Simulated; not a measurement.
# CaMn2As2 (P-3m1): equation of state, part 2 of 4

Aim: the bulk modulus of CaMn2As2 (P-3m1) from energies at several volumes around the relaxed one, with shape and atoms relaxed at each.

DFT PBE, scalar-relativistic, plane waves, PAW. The steps go on from the part before.

### 3 Volume × 1.020

The input, input.yaml:

```yaml
crystal:
  lattice:
    - [4.1821131346, 0.0, 0.0]
    - [-2.0910565673, 3.6218162161, 0.0]
    - [0.0, 0.0, 7.003349265]
  atoms:
    - { symbol: Ca, position: [0.0, 0.0, -1.1651e-06] }
    - { symbol: Mn, position: [0.3333333333, 0.6666666667, 0.6135951865], spin: 3.83 }
    - { symbol: Mn, position: [0.6666666667, 0.3333333333, 0.3864057023], spin: -3.83 }
    - { symbol: As, position: [0.6666666667, 0.3333333333, 0.7366844384] }
    - { symbol: As, position: [0.3333333333, 0.6666666667, 0.2633158379] }
basis:
  ecutwfc: 420
  ecutrho_ratio: 4
kpoints:
  mp_grid: { grid: [12, 12, 6] }
hamiltonian:
  xc: pbe
scf:
  occupations: { method: gaussian, width: 0.05 }
output:
  forces: true
  stress: true
  eigenvalues: true
  populations: true
magnetization:
  spin_polarized: true
relax:
  f_tol: 0.01
  max_steps: 40
  cell: { stress_tol: 0.1, fix: [volume] }
```

Launch:

```sh
$ dft run input.yaml --threads 4 --pin off --max-ram 10240MiB --backend cpu --events-out ev --progress --plain --runs-dir out
```

The log of the run:

```text
Warning: RAYON_NUM_THREADS=4 ignored (pool sized by the plan → 4); use --threads N
Engine: dft, x86_64-unknown-linux-gnu
Pseudopotentials: kind: paw
Pseudopotential: Ca, paw, valence charge 10, recommended cutoff 420 eV (normal), Ca.paw
Pseudopotential: Mn, paw, valence charge 15, recommended cutoff 420 eV (normal), Mn.paw
Pseudopotential: As, paw, valence charge 15, recommended cutoff 420 eV (normal), As.paw
Functional definition: PBE
  parameter kappa = 0.804
  parameter beta = 0.06672455060314922
  exchange = pbe_x(kappa = kappa, mu = beta*pi^2/3)
  correlation = pbe_c(beta = beta)
Crystal: 5 atoms, lattice volume = 106.079 Å³
Basis set: ecut = 420 eV, 2057 PW (Γ), exchange–correlation on 60×60×96 points (8 copies of the dense FFT grid, shifted against one another)
Bands: 47, of which v1, the nominal top of the filled ones, is band 35 counted from 1 (34 counted from 0)
Symmetry: 6 space group operations
Space group: P3m1 (ITA 156), of the structure as read, at distance tolerance 4.7e-5 Å
Magnetic group: BNS 164.87 (UNI 1317), of the structure as read, at distance tolerance 4.7e-5 Å
k-points: 100 of 864 (time reversal used)
Non-local potential: Ca, projectors of the file, l = 0: 3, l = 1: 2, l = 2: 2
Non-local potential: Mn, projectors of the file, l = 0: 3, l = 1: 2, l = 2: 3, l = 3: 1
Non-local potential: As, projectors of the file, l = 0: 2, l = 1: 2, l = 2: 3, l = 3: 1
PAW form: soft (Blöchl's): semilocal exchange-correlation on the pseudo side does not see the compensation charge
PAW one-centre angular grid: Ca, 110 points (default); XC on 64 Gauss nodes
PAW one-centre angular grid: Mn, 590 points (default); XC on 64 Gauss nodes
PAW one-centre angular grid: As, 590 points (default); XC on 64 Gauss nodes
Initial density: superposition of atomic densities (chi_scale 0.1, normalization cell, long waves kept (reshape's long-wave potential 0.08 eV rms))
Starting moments: Σ|m| = 7.66 μB on 2 of 5 sites
Starting magnetic order: antiferromagnet; an inversion exchanges its spin sublattices: spin-degenerate at every k-point
Initial wavefunctions: pseudopotential atomic-orbital guess
Functional: x = pbe(κ = 0.804, μ = 0.2195149727645171), c = pbe(β = 0.06672455060314922)
SCF iter   1: F=—  HF=-19329.496185 eV  |F-HF|=—  |Δ(HF+E_count)|=         —  Δρ=2.94e-2 (↑2.94e-2 ↓2.94e-2)  dr2=4.43e0  dr2_m=2.08e-1  M=-0.000 μB ∫|m|=8.056 μB  β_m=0.30  ethr=3.10e-3  ⟨swp⟩=7.4  Hψ=39572  notcnv=0  defer=28
Mixer restart at iter 1: flushing history
preconditioner: auto → Kerker (q_TF=auto, 2.546 Å⁻¹)  [metal: Δε(μ)=0.010 eV  Ē_g=6.084 eV  σ=0.050 eV  W_gap=0.11  n_scr=34 (ndim 8)  ℏωp=18.4 eV  f_vac=0.000  D(μ)=2.32/eV (n_scr^D=22)]
spin=Collinear: Kerker preconditioning applied to the charge; magnetization (m = ρ↑ − ρ↓) channel mixes plain (no charge-response kernel on spin).
SCF iter   2: F=—  HF=-19329.533290 eV  |F-HF|=—  |Δ(HF+E_count)|=   3.71e-2  Δρ=1.92e-2 (↑1.92e-2 ↓1.92e-2)  dr2=2.15e0  dr2_m=8.15e-2  M=-0.000 μB ∫|m|=8.080 μB  β_m=0.55  ethr=3.10e-3  ⟨swp⟩=2.1  Hψ=12170  notcnv=0  defer=1236
SCF iter   3: F=—  HF=-19329.665461 eV  |F-HF|=—  |Δ(HF+E_count)|=   1.32e-1  Δρ=6.42e-3 (↑6.42e-3 ↓6.42e-3)  dr2=2.45e-1  dr2_m=2.07e-3  M=0.000 μB ∫|m|=8.134 μB  β_m=0.62  ethr=3.07e-3  ⟨swp⟩=2.4  Hψ=14025  notcnv=0  defer=1236
SCF iter   4: F=—  HF=-19329.681921 eV  |F-HF|=—  |Δ(HF+E_count)|=         —  Δρ=4.47e-3 (↑4.47e-3 ↓4.47e-3)  dr2=4.70e-2  dr2_m=9.57e-3  M=-0.000 μB ∫|m|=8.108 μB  β_m=0.62  ethr=3.49e-4  ⟨swp⟩=2.9  Hψ=14543  notcnv=0  defer=1268
Mixer restart at iter 4: flushing history
SCF iter   5: F=—  HF=-19329.675591 eV  |F-HF|=—  |Δ(HF+E_count)|=   6.33e-3  Δρ=1.74e-3 (↑1.74e-3 ↓1.74e-3)  dr2=2.57e-2  dr2_m=2.19e-4  M=0.000 μB ∫|m|=8.126 μB  β_m=0.73  ethr=6.71e-5  ⟨swp⟩=2.0  Hψ=16175  notcnv=0  defer=1290
SCF iter   6: F=—  HF=-19329.674187 eV  |F-HF|=—  |Δ(HF+E_count)|=   1.40e-3  Δρ=1.79e-3 (↑1.78e-3 ↓1.79e-3)  dr2=1.35e-2  dr2_m=4.64e-4  M=0.000 μB ∫|m|=8.130 μB  β_m=0.80  ethr=3.67e-5  ⟨swp⟩=2.0  Hψ=12333  notcnv=0  defer=1290
SCF iter   7: F=—  HF=-19329.674312 eV  |F-HF|=—  |Δ(HF+E_count)|=   1.25e-4  Δρ=6.19e-4 (↑6.13e-4 ↓6.19e-4)  dr2=2.38e-3  dr2_m=1.99e-4  M=-0.000 μB ∫|m|=8.149 μB  β_m=0.90  ethr=1.92e-5  ⟨swp⟩=2.1  Hψ=16012  notcnv=0  defer=1290
SCF iter   8: F=—  HF=-19329.674495 eV  |F-HF|=—  |Δ(HF+E_count)|=   1.83e-4  Δρ=3.27e-4 (↑3.18e-4 ↓3.27e-4)  dr2=3.33e-4  dr2_m=4.08e-5  M=0.000 μB ∫|m|=8.149 μB  β_m=0.95  ethr=3.40e-6  ⟨swp⟩=2.0  Hψ=11738  notcnv=0  defer=1290
SCF iter   9: F=—  HF=-19329.674598 eV  |F-HF|=—  |Δ(HF+E_count)|=   1.04e-4  Δρ=9.88e-5 (↑9.88e-5 ↓6.20e-5)  dr2=4.58e-5  dr2_m=2.07e-6  M=-0.000 μB ∫|m|=8.146 μB  β_m=0.93  ethr=4.75e-7  ⟨swp⟩=2.0  Hψ=14602  notcnv=0  defer=1290
SCF iter  10: F=—  HF=-19329.674615 eV  |F-HF|=—  |Δ(HF+E_count)|=   1.66e-5  Δρ=9.60e-5 (↑5.36e-5 ↓9.60e-5)  dr2=2.62e-5  dr2_m=6.46e-7  M=0.000 μB ∫|m|=8.144 μB  β_m=0.79  ethr=6.54e-8  ⟨swp⟩=2.0  Hψ=15708  notcnv=0  defer=1290
SCF iter  11: F=—  HF=-19329.674611 eV  |F-HF|=—  |Δ(HF+E_count)|=   4.40e-6  Δρ=3.63e-5 (↑3.63e-5 ↓3.06e-5)  dr2=6.05e-6  dr2_m=8.40e-8  M=-0.000 μB ∫|m|=8.144 μB  β_m=0.89  ethr=3.75e-8  ⟨swp⟩=2.0  Hψ=15700  notcnv=0  defer=1290
SCF iter  12: F=—  HF=-19329.674612 eV  |F-HF|=—  |Δ(HF+E_count)|=   1.04e-6  Δρ=2.20e-5 (↑2.14e-5 ↓2.20e-5)  dr2=1.91e-6  dr2_m=7.91e-8  M=0.000 μB ∫|m|=8.144 μB  β_m=0.79  ethr=8.64e-9  ⟨swp⟩=2.0  Hψ=15702  notcnv=0  defer=1290
SCF iter  13: F=—  HF=-19329.674612 eV  |F-HF|=—  |Δ(HF+E_count)|=   2.22e-7  Δρ=4.75e-6 (↑4.75e-6 ↓4.55e-6)  dr2=1.14e-7  dr2_m=1.29e-9  M=-0.000 μB ∫|m|=8.144 μB  β_m=0.89  ethr=2.72e-9  ⟨swp⟩=2.0  Hψ=15702  notcnv=0  defer=1290
SCF iter  14: F=-19329.674612 eV  HF=-19329.674612 eV  |F-HF|=8.53e-9  |Δ(HF+E_count)|=   5.47e-8  Δρ=2.75e-6 (↑2.65e-6 ↓2.75e-6)  dr2=2.87e-8  dr2_m=1.99e-10  M=-0.000 μB ∫|m|=8.144 μB  ethr=1.43e-10  ⟨swp⟩=8.7  Hψ=43983  notcnv=0
SCF 1 converged in 14 iterations: F = -19329.674612 eV  dr2 = 2.87e-8
relax step   1: F+E_penalty+E_count = -19329.67461156 eV  Δ(F+E_penalty+E_count) = +0.000e0 eV  max|allowed force component| = 4.638e-2 eV/Å  Δτ_max = 0.0000 Å  P = -1.031 GPa  Ω = 106.079 Å³  fix = [volume]  reactions: volume -1.031 GPa  (14 SCF iters, dr2 threshold 1.00e-7 eV, accepted)
Initial density: handed on by an earlier stage of this run
Starting moments: Σ|m| = 7.66 μB on 2 of 5 sites; this step starts from the density that it was given
Initial wavefunctions: those handed on with the density
iter 1 solved again at ethr=5.92e-8 eV; its pass at ethr=3.10e-3 eV (dr2=4.14e-5 eV) is discarded
SCF iter   1: F=—  HF=-19329.674828 eV  |F-HF|=—  |Δ(HF+E_count)|=         —  Δρ=2.44e-4 (↑2.43e-4 ↓2.44e-4)  dr2=4.13e-5  dr2_m=4.06e-5  M=0.000 μB ∫|m|=8.137 μB  β_m=0.65  ethr=5.92e-8  ⟨swp⟩=2.0  Hψ=32798  notcnv=0
preconditioner: auto → Kerker (q_TF=auto, 1.979 Å⁻¹)  [metal: Δε(μ)=0.009 eV  Ē_g=6.870 eV  σ=0.050 eV  W_gap=0.10  n_scr=22 (ndim 8)  ℏωp=18.4 eV  f_vac=0.013  D(μ)=0.81/eV (n_scr^D=2)]
spin=Collinear: Kerker preconditioning applied to the charge; magnetization (m = ρ↑ − ρ↓) channel mixes plain (no charge-response kernel on spin).
SCF iter   2: F=—  HF=-19329.674817 eV  |F-HF|=—  |Δ(HF+E_count)|=   1.11e-5  Δρ=8.99e-5 (↑8.99e-5 ↓8.98e-5)  dr2=1.54e-5  dr2_m=3.47e-6  M=-0.000 μB ∫|m|=8.136 μB  β_m=0.55  ethr=5.89e-8  ⟨swp⟩=2.0  Hψ=15402  notcnv=0
SCF iter   3: F=—  HF=-19329.674833 eV  |F-HF|=—  |Δ(HF+E_count)|=   1.59e-5  Δρ=8.36e-5 (↑8.36e-5 ↓8.36e-5)  dr2=6.28e-6  dr2_m=5.92e-6  M=-0.000 μB ∫|m|=8.135 μB  β_m=0.77  ethr=2.20e-8  ⟨swp⟩=2.0  Hψ=16002  notcnv=0
SCF iter   4: F=—  HF=-19329.674843 eV  |F-HF|=—  |Δ(HF+E_count)|=   1.07e-5  Δρ=2.77e-5 (↑2.77e-5 ↓2.77e-5)  dr2=4.88e-6  dr2_m=4.68e-7  M=-0.000 μB ∫|m|=8.133 μB  β_m=0.89  ethr=8.97e-9  ⟨swp⟩=2.0  Hψ=11865  notcnv=0
SCF iter   5: F=—  HF=-19329.674843 eV  |F-HF|=—  |Δ(HF+E_count)|=   5.10e-7  Δρ=1.31e-5 (↑1.31e-5 ↓1.31e-5)  dr2=4.47e-7  dr2_m=1.48e-8  M=-0.000 μB ∫|m|=8.132 μB  β_m=0.92  ethr=6.96e-9  ⟨swp⟩=2.0  Hψ=11696  notcnv=0
SCF iter   6: F=—  HF=-19329.674843 eV  |F-HF|=—  |Δ(HF+E_count)|=   4.98e-7  Δρ=4.94e-6 (↑4.91e-6 ↓4.94e-6)  dr2=9.53e-8  dr2_m=3.89e-9  M=0.000 μB ∫|m|=8.132 μB  β_m=0.80  ethr=6.38e-10  ⟨swp⟩=2.0  Hψ=16002  notcnv=0
SCF iter   7: F=-19329.674843 eV  HF=-19329.674843 eV  |F-HF|=1.78e-8  |Δ(HF+E_count)|=   9.23e-8  Δρ=2.44e-6 (↑2.44e-6 ↓2.42e-6)  dr2=2.12e-8  dr2_m=1.99e-9  M=-0.000 μB ∫|m|=8.132 μB  ethr=1.36e-10  ⟨swp⟩=2.0  Hψ=33031  notcnv=0
SCF 2 converged in 7 iterations: F = -19329.674843 eV  dr2 = 2.12e-8
relax step   2: F+E_penalty+E_count = -19329.67484335 eV  Δ(F+E_penalty+E_count) = -2.318e-4 eV  max|allowed force component| = 9.696e-3 eV/Å  Δτ_max = 0.0041 Å  P = -1.002 GPa  Ω = 106.079 Å³  fix = [volume]  reactions: volume -1.002 GPa  (7 SCF iters, dr2 threshold 1.34e-7 eV, accepted)
Initial wavefunctions: pseudopotential atomic-orbital guess (no wavefunctions were taken with the density)
iter 1 solved again at ethr=2.31e-6 eV; its pass at ethr=3.10e-3 eV (dr2=1.61e-3 eV) is discarded
SCF iter   1: F=—  HF=-19329.674842 eV  |F-HF|=—  |Δ(HF+E_count)|=         —  Δρ=1.06e-6 (↑1.05e-6 ↓1.06e-6)  dr2=5.58e-9  dr2_m=2.58e-10  M=0.000 μB ∫|m|=8.132 μB  β_m=0.65  ethr=2.31e-6  ⟨swp⟩=2.2  Hψ=58449  notcnv=0
eigensolver tolerance schedule: the retry pair's looser diagonalisation over-reported the residual by 289194.73 of it (diagonalisation noise at an unbounded share of the residual, at the tolerance the schedule requests for it); recorded, not acted on — ethr = c·dr2/N_el stays at c = 1.0e-1
preconditioner: auto → Kerker (q_TF=auto, 1.978 Å⁻¹)  [metal: Δε(μ)=0.009 eV  Ē_g=6.868 eV  σ=0.050 eV  W_gap=0.10  n_scr=22 (ndim 8)  ℏωp=18.4 eV  f_vac=0.013  D(μ)=0.81/eV (n_scr^D=2)]
spin=Collinear: Kerker preconditioning applied to the charge; magnetization (m = ρ↑ − ρ↓) channel mixes plain (no charge-response kernel on spin).
SCF iter   2: F=—  HF=-19329.674843 eV  |F-HF|=—  |Δ(HF+E_count)|=   1.70e-6  Δρ=1.34e-6 (↑1.32e-6 ↓1.34e-6)  dr2=8.58e-10  dr2_m=1.36e-9  M=-0.000 μB ∫|m|=8.132 μB  β_m=0.51  ethr=7.97e-12  ⟨swp⟩=4.0  Hψ=25879  notcnv=0
SCF iter   3: F=—  HF=-19329.674843 eV  |F-HF|=—  |Δ(HF+E_count)|=  4.22e-10  Δρ=5.60e-7 (↑5.60e-7 ↓5.56e-7)  dr2=3.68e-10  dr2_m=2.28e-10  M=-0.000 μB ∫|m|=8.132 μB  β_m=0.66  ethr=1.23e-12  ⟨swp⟩=2.0  Hψ=16053  notcnv=0
SCF iter   4: F=—  HF=-19329.674843 eV  |F-HF|=—  |Δ(HF+E_count)|=  9.24e-10  Δρ=3.61e-7 (↑3.61e-7 ↓3.60e-7)  dr2=1.13e-10  dr2_m=1.13e-10  M=-0.000 μB ∫|m|=8.132 μB  β_m=0.83  ethr=1.00e-12  ⟨swp⟩=2.0  Hψ=11594  notcnv=0
SCF iter   5: F=-19329.674843 eV  HF=-19329.674843 eV  |F-HF|=1.35e-10  |Δ(HF+E_count)|=  2.22e-10  Δρ=1.40e-7 (↑1.40e-7 ↓1.33e-7)  dr2=1.55e-10  dr2_m=6.86e-12  M=-0.000 μB ∫|m|=8.132 μB  ethr=1.00e-12  ⟨swp⟩=2.1  Hψ=28201  notcnv=0
SCF 3 converged in 5 iterations: F = -19329.674843 eV  dr2 = 1.55e-10
relax step   3: F+E_penalty+E_count = -19329.67484332 eV  Δ(F+E_penalty+E_count) = +2.873e-8 eV  max|allowed force component| = 9.700e-3 eV/Å  Δτ_max = 0.0000 Å  P = -1.002 GPa  Ω = 106.079 Å³  fix = [volume]  reactions: volume -1.002 GPa  stress off target by 4.76e-2 GPa on what of the cell is left free  SCF on the basis re-selected at this cell (its energy is not comparable with the rows above)  (5 SCF iters)
basis re-selected at this cell: Δ(F+E_penalty+E_count) = +2.873e-8 eV, ΔP = +0.000 GPa vs the last step (what re-selecting the basis moved, of the pressure what is left beyond the Pulay correction that the steps carried, after the strain that the cell walked since its last selection, with what the two solves' SCF thresholds leave and, on support functions, any second-order correction that the steps lacked; it is no measure of the basis error at this ecutwfc). This SCF's stress stands 4.76e-2 GPa from its target on what of the cell is left free (relax.cell.stress_tol is 1.00e-1 GPa) and its largest allowed force component is 9.70e-3 eV/Å (relax.f_tol is 1.00e-2 eV/Å): within both
SCF converged after 5 iterations
Magnetization: -0.0000 μB (35.0000 up, 35.0000 down)
Absolute magnetization: 8.1377 μB (∫|ρ↑−ρ↓|, with the PAW one-centre terms)
Spin contamination: 4.0216 ħ² per cell (⟨S²⟩ above its minimum at these occupations)
Per-site moments (μB) at R_I (Å): [(2.0680639006622493e-8, 1.2542713859565044), (3.54095608342153, 1.0102050623914192), (-3.540956206105189, 1.010204946666542), (-0.0018324095128749666, 1.010204946666542), (0.001832516634899972, 1.0102050623914192)]
Free energy (F): -19329.674843 eV
Harris-Foulkes:  -19329.674843 eV  (|F-HF|=1.35e-10)
Internal energy: -19329.673826 eV  (E = F + TS)
E sigma→0 (E₀):  -19329.674335 eV
Entropy (-TS):   -0.001017 eV (-0.203 meV/atom)
Fermi energy:    10.378225 eV
--- Per-component energies (eV) ---
  E_band       = -1198.639642
  E_kinetic    = 1088.712219
  E_local      = -9629.320201  (includes V_loc(G=0)·N_el)
  E_nonlocal   = -781.324626
  E_hartree    = 4476.484776
  E_xc         = -520.844333
  E_vxc        = -617.829840  (∫ρ·V_xc dr)
  E_paw        = -7138.036600  (= ΣΔE_a)
  E_vpaw       = -211.847528  (= ΣTr[D̂ρ^β])
  E_aug_tail   = -0.000009  (compensation charges beyond the density's cutoff)
  E_ewald      = -6825.345052
  E_smearing   = -0.001017  (= −TS)
  E_closure    = -0.000000  (closes the sum)
  Σ components = -19329.674843   (vs F -19329.674843, Δ=0.00e0)
--- Forces (eV/Å), atoms counted from 1 ---
  atom   1  Ca    -0.00000000    -0.00000000     0.00000395
  atom   2  Mn    -0.00000000    -0.00000000    -0.00708746
  atom   3  Mn    -0.00000000     0.00000000     0.00708334
  atom   4  As     0.00000000     0.00000000    -0.00970021
  atom   5  As    -0.00000000    -0.00000000     0.00970029
  max |Σ_I F_I| component: 8.95e-8 eV/Å
--- Stress (GPa, compression-positive) ---
       -0.978330      -0.000000      -0.000000
        0.000000      -0.978330       0.000000
       -0.000000       0.000000      -1.049772
  P = ⅓ Tr σ = -1.0021 GPa (-10.021 kbar)
--- Band table (eV; the first three rows and the last of 200) ---
  k-point 0 ↑: bands = ["-71.0377", "-67.0958", "-39.8568", "-39.8568", "-39.6512", "-35.9644", "-35.8997", "-35.8997", "-30.9369", "-24.8599", "-24.8599", "-24.8555", "-24.8541", "-24.8541", "-24.8429", "-24.8422", "-24.8422", "-24.8410", "-24.8410", "-11.9824", "-11.9368", "-11.9368", "-1.5084", "-0.5127", "5.3956", "6.4899", "6.4899", "6.8545", "7.2167", "7.2167", "8.4516", "8.4516", "9.6753", "10.4700", "10.4700", "11.2215", "11.2215", "11.8887", "12.2833", "12.8271", "12.8507", "12.8507", "13.2829", "13.2829", "13.8472", "14.3134", "14.3134"]
  k-point 1 ↑: bands = ["-71.0377", "-67.0958", "-39.8568", "-39.8568", "-39.6512", "-35.9643", "-35.8997", "-35.8997", "-30.9369", "-24.8599", "-24.8599", "-24.8555", "-24.8541", "-24.8541", "-24.8429", "-24.8422", "-24.8422", "-24.8410", "-24.8410", "-11.9825", "-11.9368", "-11.9368", "-1.4612", "-0.5817", "5.4937", "6.4841", "6.4841", "6.8386", "7.2140", "7.2140", "8.4869", "8.4869", "9.4933", "10.4174", "10.4174", "11.2359", "11.2359", "11.6469", "12.6018", "12.7458", "12.7458", "13.1205", "13.3427", "13.3427", "13.7806", "14.4729", "14.4729"]
  k-point 2 ↑: bands = ["-71.0377", "-67.0958", "-39.8568", "-39.8568", "-39.6512", "-35.9643", "-35.8997", "-35.8997", "-30.9369", "-24.8599", "-24.8599", "-24.8555", "-24.8541", "-24.8541", "-24.8429", "-24.8422", "-24.8422", "-24.8410", "-24.8410", "-11.9827", "-11.9368", "-11.9368", "-1.3378", "-0.7479", "5.7164", "6.4727", "6.4727", "6.7858", "7.2090", "7.2090", "8.5608", "8.5608", "9.1528", "10.3090", "10.3090", "11.2759", "11.2759", "11.5475", "12.5547", "12.5547", "12.7667", "13.3858", "13.4511", "13.4511", "14.1589", "14.8667", "14.8667"]
  k-point 99 ↓: bands = ["-71.0376", "-67.0958", "-39.8577", "-39.8575", "-39.6511", "-35.9641", "-35.9008", "-35.9006", "-30.9323", "-24.8601", "-24.8599", "-24.8551", "-24.8545", "-24.8540", "-24.8426", "-24.8421", "-24.8420", "-24.8411", "-24.8408", "-11.9854", "-11.9852", "-11.9624", "-0.3721", "-0.3411", "5.6991", "5.8081", "6.2398", "6.7283", "7.0748", "7.4511", "7.4553", "8.1061", "8.1301", "8.7293", "8.9102", "10.7504", "10.9299", "11.3276", "11.7605", "11.8544", "13.5604", "13.6441", "13.9467", "15.0915", "15.2675", "15.5865", "15.7087"]
--- Relaxed structure (2 steps of the walk, 2 accepted, 1 SCFs on fresh bases) ---
  F+E_penalty+E_count = -19329.67484332 eV   max|allowed force component| = 9.700e-3 eV/Å   (the final SCF, on the basis selected at the relaxed cell)
  cell:  # Å, volume = 106.0786 Å³
    - [4.182276025591061, 1.8149123775930644e-33, -2.0881403890138443e-20]
    - [-2.0911380127955304, 3.621957283800476, 1.0440701945068043e-20]
    - [-3.496791212450856e-20, -2.2794335405052265e-33, 7.002803743788529]
  atoms:
    - { symbol: Ca, position: [2.246787979138615e-22, -3.545053695869412e-36, -1.185198701638935e-7] }
    - { symbol: Mn, position: [0.3333333333333333, 0.6666666666666666, 0.6136096838316719] }
    - { symbol: Mn, position: [0.6666666666666666, 0.3333333333333333, 0.38639039545917975] }
    - { symbol: As, position: [0.6666666666666666, 0.3333333333333333, 0.7361048496248884] }
    - { symbol: As, position: [0.3333333333333333, 0.6666666666666666, 0.2638951896041299] }
--- Löwdin populations: 5 sites ---
  site symbol       q [e]    m [muB]
     0     Ca      8.4237    -0.0000
     1     Mn     14.2432     3.8969
     2     Mn     14.2432    -3.8969
     3     As     16.2050     0.0355
     4     As     16.2050    -0.0355
  spilling = 0.009713 (of n_electrons = 70.000000)
```

It took 41 s on 4 threads of Intel Xeon 6975P-C (Granite Rapids), shared host; peak memory 1 GiB.

The steps of the relaxation:

| step | energy from step 1 (meV/atom) | largest force component (eV/Å) | pressure (GPa) | volume (Å³/atom) |
| --- | --- | --- | --- | --- |
| 1 | 0.0 | 0.046 | -1.03 | 21.216 |
| 2 | 0.0 | 0.010 | -1.00 | 21.216 |
| 3 | 0.0 | 0.010 | -1.00 | 21.216 |

Step 1 is the start. Step 3 repeats the geometry before it on a plane-wave basis chosen anew for the final cell, which leaves the energy as it was. The run keeps the 6 symmetry operations that it found, so it can't reach a distortion that breaks them.

Read off: volume 21.216 Å³/atom, pressure -1.00 GPa, a metal on this mesh, moments in the atoms' spheres Mn 3.54, -3.54 μB.

(Continued in part 3 of 4.)
